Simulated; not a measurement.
# 64-atom supercell of diamond Si with displaced atoms, biaxial strain -2.4 %, part 2 of 2

PAW. Earlier steps stand in the parts before.

**3. Single point with r²SCAN**

in.yaml reads:

```yaml
crystal:
  lattice:
    - [10.604805, 0.000000, 0.000000]
    - [0.000000, 10.604805, 0.000000]
    - [0.000000, 0.000000, 10.865579]
  atoms:
    - { symbol: Si, position: [0.004498, 0.993196, 0.996095] }
    - { symbol: Si, position: [0.002456, 0.996149, 0.503574] }
    - { symbol: Si, position: [0.995936, 0.500257, 0.001947] }
    - { symbol: Si, position: [0.995527, 0.504003, 0.498568] }
    - { symbol: Si, position: [0.504987, 0.000083, 0.007616] }
    - { symbol: Si, position: [0.495123, 0.006525, 0.497968] }
    - { symbol: Si, position: [0.499903, 0.504677, 0.997389] }
    - { symbol: Si, position: [0.497052, 0.498491, 0.499700] }
    - { symbol: Si, position: [0.131969, 0.116353, 0.122758] }
    - { symbol: Si, position: [0.115200, 0.121050, 0.626732] }
    - { symbol: Si, position: [0.123946, 0.620794, 0.130432] }
    - { symbol: Si, position: [0.126856, 0.623835, 0.627338] }
    - { symbol: Si, position: [0.621592, 0.126169, 0.119938] }
    - { symbol: Si, position: [0.628694, 0.124755, 0.625954] }
    - { symbol: Si, position: [0.624634, 0.623264, 0.130292] }
    - { symbol: Si, position: [0.626832, 0.622794, 0.620032] }
    - { symbol: Si, position: [0.246444, 0.249701, 0.000521] }
    - { symbol: Si, position: [0.252705, 0.254744, 0.497176] }
    - { symbol: Si, position: [0.247528, 0.749347, 0.003470] }
    - { symbol: Si, position: [0.261613, 0.750798, 0.496834] }
    - { symbol: Si, position: [0.743949, 0.247824, 0.998283] }
    - { symbol: Si, position: [0.746235, 0.243703, 0.501723] }
    - { symbol: Si, position: [0.749338, 0.745960, 0.998395] }
    - { symbol: Si, position: [0.755498, 0.753657, 0.495888] }
    - { symbol: Si, position: [0.376234, 0.370969, 0.125494] }
    - { symbol: Si, position: [0.376959, 0.376190, 0.623448] }
    - { symbol: Si, position: [0.373623, 0.875379, 0.125619] }
    - { symbol: Si, position: [0.376095, 0.867987, 0.630133] }
    - { symbol: Si, position: [0.879007, 0.375427, 0.124284] }
    - { symbol: Si, position: [0.874339, 0.374687, 0.622538] }
    - { symbol: Si, position: [0.879007, 0.870954, 0.123781] }
    - { symbol: Si, position: [0.882820, 0.871705, 0.633476] }
    - { symbol: Si, position: [0.247015, 0.003378, 0.256331] }
    - { symbol: Si, position: [0.251825, 0.001425, 0.750414] }
    - { symbol: Si, position: [0.249580, 0.499954, 0.243422] }
    - { symbol: Si, position: [0.253139, 0.505387, 0.753917] }
    - { symbol: Si, position: [0.755943, 0.000964, 0.251692] }
    - { symbol: Si, position: [0.758423, 0.998204, 0.753761] }
    - { symbol: Si, position: [0.746559, 0.499694, 0.249207] }
    - { symbol: Si, position: [0.751600, 0.504867, 0.750234] }
    - { symbol: Si, position: [0.371872, 0.127503, 0.375230] }
    - { symbol: Si, position: [0.379626, 0.131558, 0.875532] }
    - { symbol: Si, position: [0.383864, 0.621932, 0.381501] }
    - { symbol: Si, position: [0.376225, 0.623090, 0.874051] }
    - { symbol: Si, position: [0.876941, 0.126521, 0.367424] }
    - { symbol: Si, position: [0.879669, 0.126065, 0.877579] }
    - { symbol: Si, position: [0.873189, 0.626161, 0.377452] }
    - { symbol: Si, position: [0.868804, 0.621990, 0.873494] }
    - { symbol: Si, position: [0.001992, 0.253817, 0.250654] }
    - { symbol: Si, position: [0.005720, 0.249400, 0.755026] }
    - { symbol: Si, position: [0.006599, 0.755074, 0.249726] }
    - { symbol: Si, position: [0.001423, 0.754808, 0.753123] }
    - { symbol: Si, position: [0.503450, 0.250099, 0.249462] }
    - { symbol: Si, position: [0.502474, 0.256450, 0.757070] }
    - { symbol: Si, position: [0.501315, 0.747673, 0.250821] }
    - { symbol: Si, position: [0.503624, 0.747996, 0.758499] }
    - { symbol: Si, position: [0.127663, 0.376692, 0.379336] }
    - { symbol: Si, position: [0.126797, 0.372443, 0.875223] }
    - { symbol: Si, position: [0.123594, 0.869503, 0.374986] }
    - { symbol: Si, position: [0.122200, 0.876952, 0.875307] }
    - { symbol: Si, position: [0.625876, 0.377085, 0.369317] }
    - { symbol: Si, position: [0.623264, 0.371045, 0.878420] }
    - { symbol: Si, position: [0.626477, 0.869873, 0.373411] }
    - { symbol: Si, position: [0.631793, 0.865974, 0.879259] }
kpoints:
  mp_grid: { grid: [1, 1, 1] }
hamiltonian:
  xc: r2scan
scf:
  occupations: { method: fermi_dirac, width: 0.01 }
output:
  forces: true
  eigenvalues: true
  populations: true
  eigenstates: { kpoints: [[0, 0, 0]], e_range: [-6.0, 6.0], localisation: true }
```

The run is started by

```console
> dft run in.yaml --threads 2 --pin off --max-ram 19000MiB --runs-dir r --events-out ev --progress --plain --backend cuda --devices 0, --max-vram 18GiB
```

Standard output:

```text
Pseudopotentials: kind: paw
Functional definition: r2SCAN
  parameter k0 = 0.174
  parameter k1 = 0.065
  parameter a1 = 4.9479
  exchange = r2scan_x(k0 = k0, k1 = k1, a1 = a1)
  correlation = r2scan_c
Crystal: 64 atoms, lattice volume = 1221.964 Å³
Basis set: ecut = 500 eV, 31095 PW (Γ), exchange–correlation on 320×320×320 points (64 copies of the dense FFT grid, shifted against one another)
Bands: 192, of which v1, the nominal top of the filled ones, is band 128 counted from 1 (127 counted from 0)
Symmetry: 1 space group operations
Space group: P1 (ITA 1), of the structure as read, at distance tolerance 1.1e-4 Å
k-points: 1
Non-local potential: Si, projectors of the file, l = 0: 2, l = 1: 2, l = 2: 2
PAW form: soft (Blöchl's): semilocal exchange-correlation on the pseudo side does not see the compensation charge
PAW frozen core: Si, regenerated for the run's functional (the file was generated under x = pbe(κ = 0.804, μ = 0.2195149727645171), c = pbe(β = 0.06672455060314922))
PAW one-centre angular grid: Si, 302 points (default); XC on 160 Gauss nodes
Initial density: superposition of atomic densities (neutral atoms: chi_scale 0, normalization atom), corrected by the library's trained network
Initial wavefunctions: pseudopotential atomic-orbital guess
Functional: x = r2scan, c = r2scan; τ floored in thin density (d = 2e-4 eV/Å³)
SCF iter   1: F=—  HF=-40888.445630 eV  |F-HF|=—  |Δ(HF+E_count)|=         —  Δρ=5.46e-3  dr2=2.76e-1  dr2_τ=5.35e-1  ethr=1.77e-3  ⟨swp⟩=6.0  Hψ=884  notcnv=0  defer=46
preconditioner: auto → Resta (q_TF=auto, 2.103 Å⁻¹)  ε∞=4.9  [insulator: Δε(μ)=0.419 eV  Ē_g=8.621 eV  σ=0.010 eV  W_gap=1.00  n_scr=186 (ndim 8)  ℏωp=17.0 eV  f_vac=0.000  D(μ)=0.00/eV (n_scr^D=0)  ε∞_Penn≈4.9]
SCF iter   2: F=—  HF=-40889.134730 eV  |F-HF|=—  |Δ(HF+E_count)|=   6.89e-1  Δρ=3.55e-3  dr2=1.18e-1  dr2_τ=6.41e-4  ethr=1.08e-4  ⟨swp⟩=2.0  Hψ=332  notcnv=0  defer=58
SCF iter   3: F=—  HF=-40889.136356 eV  |F-HF|=—  |Δ(HF+E_count)|=   1.63e-3  Δρ=5.24e-4  dr2=2.20e-3  dr2_τ=5.81e-5  ethr=4.60e-5  ⟨swp⟩=2.0  Hψ=140  notcnv=0  defer=58
SCF iter   4: F=—  HF=-40889.136499 eV  |F-HF|=—  |Δ(HF+E_count)|=   1.43e-4  Δρ=1.93e-4  dr2=3.72e-4  dr2_τ=2.23e-6  ethr=8.60e-7  ⟨swp⟩=3.0  Hψ=268  notcnv=0  defer=58
SCF iter   5: F=—  HF=-40889.138434 eV  |F-HF|=—  |Δ(HF+E_count)|=   1.94e-3  Δρ=3.14e-5  dr2=1.72e-5  dr2_τ=4.21e-7  ethr=1.45e-7  ⟨swp⟩=3.0  Hψ=326  notcnv=0  defer=58
SCF iter   6: F=—  HF=-40889.137385 eV  |F-HF|=—  |Δ(HF+E_count)|=   1.05e-3  Δρ=8.71e-6  dr2=8.10e-7  dr2_τ=2.17e-8  ethr=6.73e-9  ⟨swp⟩=2.0  Hψ=215  notcnv=0  defer=58
SCF iter   7: F=-40889.137386 eV  HF=-40889.137386 eV  |F-HF|=2.13e-9  |Δ(HF+E_count)|=   7.38e-7  Δρ=1.50e-6  dr2=2.56e-8  dr2_τ=6.58e-10  ethr=3.91e-11  ⟨swp⟩=21.0  Hψ=1714  notcnv=0
SCF 1 converged in 7 iterations: F = -40889.137386 eV  dr2 = 2.56e-8
NSCF: frozen V_eff on 1 k-points
SCF converged after 7 iterations
Free energy (F): -40889.137386 eV
Harris-Foulkes:  -40889.137386 eV  (|F-HF|=2.13e-9)
Internal energy: -40889.137386 eV  (E = F + TS)
E sigma→0 (E₀):  -40889.137386 eV
Fermi energy:    7.092022 eV
--- Per-component energies (eV) ---
  E_band       = 329.793012
  E_kinetic    = 2671.876092
  E_local      = -1653.195791  (includes V_loc(G=0)·N_el)
  E_nonlocal   = 1627.435177
  E_hartree    = 476.350677
  E_xc         = -3327.331051
  E_vxc        = -3225.168624  (∫ρ·V_xc dr)
  E_paw        = -33259.152799  (= ΣΔE_a)
  E_vpaw       = -169.384260  (= ΣTr[D̂ρ^β])
  E_aug_tail   = 0.000273  (compensation charges beyond the density's cutoff)
  E_vtau       = 125.527195  (kinetic-family band-sum trace: ∫τ·v_τ [+ j·A + Jᵃ·Aᵃ] dr)
  E_ewald      = -7420.228254
  E_core_change = -4.891711  (= ΣΔE_core)
  E_smearing   = -0.000000  (= −TS)
  E_closure    = 0.000000  (closes the sum)
  Σ components = -40889.137386   (vs F -40889.137386, Δ=0.00e0)
--- Forces (eV/Å), atoms counted from 1 ---
  atom   1  Si    -0.89984731     1.04608713     1.12039297
  atom   2  Si    -0.90777903    -0.08633668    -1.05458147
  atom   3  Si     0.62732938     0.08621005    -0.75596643
  atom   4  Si     0.78877300    -0.54957856     0.54015149
  atom   5  Si    -0.92935401    -0.85534057    -1.78571250
  atom   6  Si     0.73538914    -1.38611987     0.70786184
  atom   7  Si     0.08900565    -1.03138441     0.88120483
  atom   8  Si     1.42482207    -0.67823396     0.26507882
  atom   9  Si    -1.32473734     0.98105197     0.16346256
  atom  10  Si     2.06743859     0.77255002    -0.20560756
  atom  11  Si    -0.30230802     0.77638273    -1.06383889
  atom  12  Si    -0.06165857     0.75041880    -0.52965863
  atom  13  Si     1.18427757    -0.15358106     1.70539443
  atom  14  Si    -0.89733949    -0.52914923     0.94739132
  atom  15  Si    -0.15817579     0.31200935    -1.10209889
  atom  16  Si    -0.09847255     0.72371795     0.38549584
  atom  17  Si     0.82405272    -0.25386435     0.12321439
  atom  18  Si    -0.75864092    -0.88858423     1.23291169
  atom  19  Si    -0.00409654    -0.22695667    -0.45287101
  atom  20  Si    -1.43575535    -0.59016486     0.55561444
  atom  21  Si     1.43435729     0.17415143     0.39720724
  atom  22  Si     0.84360555     1.01074491    -1.06510215
  atom  23  Si     0.58006840    -0.55658612     1.45555340
  atom  24  Si    -0.41415259    -0.07989991     1.39838055
  atom  25  Si    -0.04616995     0.55916524    -0.55870956
  atom  26  Si    -0.30690950    -0.05713505     0.93225866
  atom  27  Si    -0.03074026     0.09601207     0.71422349
  atom  28  Si     0.55832268     1.28255391    -0.08075038
  atom  29  Si    -1.29340626    -0.42252359     0.16644074
  atom  30  Si     0.10736881    -0.27838440     0.59539341
  atom  31  Si    -0.40555360     0.39644829    -0.21068075
  atom  32  Si    -1.13448344     0.61060736    -1.50640381
  atom  33  Si     0.51054635    -1.08489647    -0.32148463
  atom  34  Si    -0.04352414     0.00104498     0.02517342
  atom  35  Si     0.93867671    -0.45502836     1.74515733
  atom  36  Si    -0.47151803    -1.28169826    -0.75266503
  atom  37  Si    -1.02206129    -0.54234129    -1.09350547
  atom  38  Si    -0.78304517    -0.02482170    -0.11203585
  atom  39  Si     1.35293087     0.03615012     0.00764711
  atom  40  Si    -0.83166315    -1.64014567    -0.64799553
  atom  41  Si     0.45796976     0.45827406    -0.30915998
  atom  42  Si    -0.41068658    -1.05213143     0.45395962
  atom  43  Si    -1.26860638     0.31124793    -1.89312963
  atom  44  Si    -0.24828308     1.01071040     0.85053395
  atom  45  Si     0.31269506    -0.08689685     1.65696533
  atom  46  Si    -0.26764081    -0.03064147     0.27081370
  atom  47  Si     0.37167912     0.26066737    -1.35274102
  atom  48  Si     1.43885896     0.81053385     0.37800888
  atom  49  Si     0.85701435    -0.58486238    -0.47466858
  atom  50  Si    -1.15211319     0.36094860    -0.88759124
  atom  51  Si    -1.22023876    -1.49151680    -0.01667196
  atom  52  Si     0.41195183    -1.85965365     0.38914280
  atom  53  Si    -0.51759536    -0.28608427     0.00180699
  atom  54  Si    -0.14287514    -0.84133937    -1.79375603
  atom  55  Si    -0.34262693     0.19486888    -0.01350511
  atom  56  Si     0.18115551    -0.30549811    -1.33090079
  atom  57  Si    -0.44811010     0.71634775    -0.83936594
  atom  58  Si     0.04881130     1.15533813     0.39418045
  atom  59  Si     1.13897335     1.00846640     1.00290759
  atom  60  Si     1.59619735    -0.52666178    -0.31765743
  atom  61  Si    -0.21224971    -0.62342896     1.35191472
  atom  62  Si     0.75376777     1.91592772    -0.19267459
  atom  63  Si    -0.18224565     1.53533483     0.15863307
  atom  64  Si    -0.66137828     1.98750112    -0.25299009
  max |Σ_I F_I| component: 3.90e-6 eV/Å
--- Band table (eV) ---
  k-point 0: bands = ["-6.1990", "-5.1276", "-5.0854", "-5.0376", "-5.0024", "-4.9463", "-4.9023", "-4.1401", "-4.1113", "-4.0402", "-4.0103", "-3.9828", "-3.9481", "-3.9314", "-3.8952", "-3.8837", "-3.8339", "-3.8203", "-3.7985", "-3.6712", "-3.6230", "-3.5406", "-3.5234", "-1.8338", "-1.7992", "-1.7078", "-1.6852", "-1.6572", "-1.6148", "-1.6021", "-1.5210", "-1.5071", "-1.4757", "-1.4395", "-1.4169", "-1.3844", "-1.3403", "-1.3179", "-1.2803", "-1.2555", "-1.2506", "-0.8714", "-0.8312", "-0.7289", "-0.7084", "0.6818", "0.7596", "0.8145", "0.8568", "0.8589", "0.8772", "0.9184", "0.9589", "0.9848", "1.0094", "1.0564", "1.0963", "2.3233", "2.3419", "2.3477", "2.3678", "2.3808", "2.3976", "2.4161", "2.4300", "2.4363", "2.4576", "2.4696", "2.4935", "2.5136", "2.5433", "2.5514", "2.5656", "2.6014", "2.6189", "2.6402", "2.6467", "2.6632", "2.6854", "2.7046", "2.7481", "2.9556", "2.9865", "3.1121", "3.1446", "3.2112", "3.2574", "3.4374", "3.5017", "3.5080", "3.5494", "3.6859", "3.6977", "4.4238", "4.4705", "4.4969", "4.5074", "4.5647", "4.5770", "4.6002", "4.6658", "4.6814", "4.6927", "4.7650", "4.8166", "5.0036", "5.0390", "5.1072", "5.1402", "5.1533", "5.1864", "5.1935", "5.2134", "5.2782", "5.2981", "5.3255", "5.3487", "5.3920", "5.4210", "5.4374", "5.4815", "5.5097", "5.5526", "5.6471", "5.6789", "6.5507", "6.8130", "6.8818", "7.3022", "7.4100", "7.4168", "7.4800", "7.6095", "7.6172", "7.7914", "7.8610", "7.9062", "7.9672", "8.0855", "8.1121", "8.6818", "8.6851", "8.7166", "8.7233", "9.1928", "9.2046", "9.2183", "9.2888", "9.2936", "9.3247", "9.3874", "9.4212", "9.4652", "9.4841", "9.5289", "9.5553", "9.5852", "9.6238", "9.6539", "9.9875", "10.0287", "10.0380", "10.0847", "10.1071", "10.1132", "10.1340", "10.1609", "10.1863", "10.2314", "10.2963", "10.3217", "10.4132", "10.4536", "10.9410", "10.9875", "11.0901", "11.1585", "11.2044", "11.2210", "11.2843", "11.3190", "11.3568", "11.3581", "11.3944", "11.4103", "11.4800", "11.6363", "11.7096", "11.7479", "11.7852", "11.8107", "11.8158"]
--- Löwdin populations: 64 sites ---
  site symbol       q [e]
     0     Si      3.9599
     1     Si      3.9581
     2     Si      3.9536
     3     Si      3.9589
     4     Si      3.9602
     5     Si      3.9668
     6     Si      3.9618
     7     Si      3.9568
     8     Si      3.9630
     9     Si      3.9607
    10     Si      3.9552
    11     Si      3.9666
    12     Si      3.9592
    13     Si      3.9612
    14     Si      3.9599
    15     Si      3.9644
    16     Si      3.9591
    17     Si      3.9635
    18     Si      3.9626
    19     Si      3.9571
    20     Si      3.9584
    21     Si      3.9577
    22     Si      3.9541
    23     Si      3.9589
    24     Si      3.9685
    25     Si      3.9598
    26     Si      3.9609
    27     Si      3.9615
    28     Si      3.9569
    29     Si      3.9699
    30     Si      3.9626
    31     Si      3.9611
    32     Si      3.9606
    33     Si      3.9696
    34     Si      3.9690
    35     Si      3.9566
    36     Si      3.9681
    37     Si      3.9603
    38     Si      3.9597
    39     Si      3.9656
    40     Si      3.9509
    41     Si      3.9619
    42     Si      3.9573
    43     Si      3.9531
    44     Si      3.9572
    45     Si      3.9564
    46     Si      3.9576
    47     Si      3.9552
    48     Si      3.9616
    49     Si      3.9545
    50     Si      3.9554
    51     Si      3.9607
    52     Si      3.9549
    53     Si      3.9518
    54     Si      3.9539
    55     Si      3.9572
    56     Si      3.9563
    57     Si      3.9547
    58     Si      3.9487
    59     Si      3.9574
    60     Si      3.9576
    61     Si      3.9596
    62     Si      3.9589
    63     Si      3.9539
  spilling = 0.010174 (of n_electrons = 256.000000)
```

Run time: 7.3 s. Hardware: 1 × data-centre GPU with 2 threads, shared host; peak host memory 2.5 GiB.

Top filled level 6.882 eV, lowest empty level 7.302 eV: 0.42 eV apart at the Γ point alone.

Frontier states and how far they spread:

```csv
level (eV),spin,filling,atoms sharing it,main element,its share,largest atom
-0.07,both,2.00,63.2,Si,1.00,–
0.00,both,2.00,63.2,Si,1.00,–
0.42,both,0.00,62.2,Si,1.00,–
0.53,both,0.00,61.9,Si,1.00,–
0.54,both,0.00,63.1,Si,1.00,–
0.60,both,0.00,62.4,Si,1.00,–
0.73,both,0.00,62.2,Si,1.00,–
0.74,both,0.00,61.5,Si,1.00,–
```

Forces on the displaced atoms, rms: Si 1.48 eV/Å; the largest is 2.30 eV/Å.

Against PBE, the force components have a slope of 1.033 and differ by 0.029 eV/Å rms.

**4. Summary of results**

What follows sums up all 2 parts.

```
 level         time  top filled to lowest empty (eV)  force change (eV/Å rms)
   PBE  3.8 s (GPU)                             0.24                        0
r²SCAN  7.3 s (GPU)                             0.42                    0.029
```

**In words.** r²SCAN forces are 3 % stiffer than those of PBE by the slope, and differ by 0.03 eV/Å rms. With one k point the spacing samples only the states that fold onto it, so it can exceed the gap over the zone.
